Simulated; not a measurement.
# C3H3BN2: the cost of one run

Method: RKS PBE-D4/6-31G.

## Step 1: The system as given

Bond lengths: C1–B2 1.601 Å, B2–C3 1.527 Å, C3–N4 1.205 Å, B2–C5 1.532 Å, C5–N6 1.178 Å, C1–H7 1.137 Å, C1–H8 1.048 Å, C1–H9 1.145 Å. Angles: C1–B2–C3 118.8°, C1–B2–C5 122.4°, C3–B2–C5 118.7°, B2–C1–H7 105.6°, B2–C1–H8 111.0°, B2–C1–H9 109.7°, H7–C1–H8 111.6°, H7–C1–H9 105.3°, H8–C1–H9 113.2°, B2–C3–N4 174.2°, B2–C5–N6 178.4°.

As a file:

```xyz
9

C    -0.4169   -0.6368    0.9884
B     0.1237    0.1590   -0.2917
C     0.8909   -0.6088   -1.3664
N     1.5978   -1.1818   -2.1561
C    -0.0936    1.6640   -0.4758
N    -0.2640    2.8248   -0.5853
H    -1.5423   -0.4770    0.9958
H    -0.1723   -1.6545    0.9300
H    -0.0348   -0.1352    1.9440
```

## Step 2: Relaxing the start

File input.yaml:

```yaml
crystal:
  periodic: [false, false, false]
  atoms:
    - { symbol: C, position_ang: [-0.4169, -0.6368, 0.9884] }
    - { symbol: B, position_ang: [0.1237, 0.159, -0.2917] }
    - { symbol: C, position_ang: [0.8909, -0.6088, -1.3664] }
    - { symbol: "N", position_ang: [1.5978, -1.1818, -2.1561] }
    - { symbol: C, position_ang: [-0.0936, 1.664, -0.4758] }
    - { symbol: "N", position_ang: [-0.264, 2.8248, -0.5853] }
    - { symbol: H, position_ang: [-1.5423, -0.477, 0.9958] }
    - { symbol: H, position_ang: [-0.1723, -1.6545, 0.93] }
    - { symbol: H, position_ang: [-0.0348, -0.1352, 1.944] }
basis:
  gaussian: { orbitals: "6-31G" }
hamiltonian:
  xc: pbe
  dispersion: d4
relax:
  f_tol: 0.02
  max_steps: 40
```

The run is started by

```sh
$ dft run input.yaml --threads 1 --pin off --max-ram 2048MiB --backend cpu --events-out ev --progress --plain --runs-dir out
```

Q: Estimate wall time and peak memory on 1 thread of Arm Neoverse V1, shared host.

About 17 s, with a peak of 0.14 GiB.
